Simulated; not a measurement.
# ZrBi: the cost of one run

Computed with an electronic-structure code (DFT PBEsol, scalar-relativistic, plane waves, PAW, unless a step's input says otherwise).

2 further runs of the same task are left out: 2 set aside as unsound or not needed.

## Step 1: The starting structure

Symmetry: P4/mmm, No. 123, tetragonal system. The conventional cell has a = 3.116 Å, b = 3.116 Å, c = 4.378 Å, α = 90.00°, β = 90.00°, γ = 90.00°. Around Zr (site symmetry 4/mmm) lie 8 In at 3.11 Å and 4 Zr at 3.12 Å. In (site symmetry 4/mmm) has 8 Zr at 3.11 Å and 4 In at 3.12 Å as nearest neighbours.

Coordinates:

```
CELL_PARAMETERS angstrom
3.11619 0.00000 0.00000
0.00000 3.11619 0.00000
0.00000 0.00000 4.37781
ATOMIC_POSITIONS crystal
Zr 0.00000 0.00000 0.00000
In 0.50000 0.50000 0.50000
```

It goes back to an entry of the Materials Project, which need not be the stable form.

This cell was relaxed beforehand with the same method: volume 21.26 Å³/atom, gap on the mesh none (metal).

## Step 2: The substitution In → Bi

ZrBi starts from the relaxed positions of ZrIn, with all lengths scaled by 1.013, a guess from tabulated radii.

## Step 3: Quick check of gap, pressure and forces (ZrBi)

File input.yaml:

```yaml
crystal:
  lattice:
    - [3.1568773637, 0.0, 0.0]
    - [0.0, 3.1568773637, 0.0]
    - [0.0, 0.0, 4.4349741651]
  atoms:
    - { symbol: Zr, position: [0.0, 0.0, 0.0] }
    - { symbol: Bi, position: [0.5, 0.5, 0.5] }
basis:
  ecutwfc: 420
kpoints:
  mp_grid: { grid: [6, 6, 4] }
hamiltonian:
  xc: pbesol
scf:
  occupations: { method: gaussian, width: 0.1 }
output:
  forces: true
  stress: true
  eigenvalues: true
```

Run with:

```bash
> dft run input.yaml --threads 1 --pin off --max-ram 1331MiB --backend cpu --events-out ev --progress --plain --runs-dir out
```

**Question.** How long does this run take on 1 thread of an x86-64 CPU, shared host, and how much memory does it need?

About 2.4 s, with a peak of 0.38 GiB.
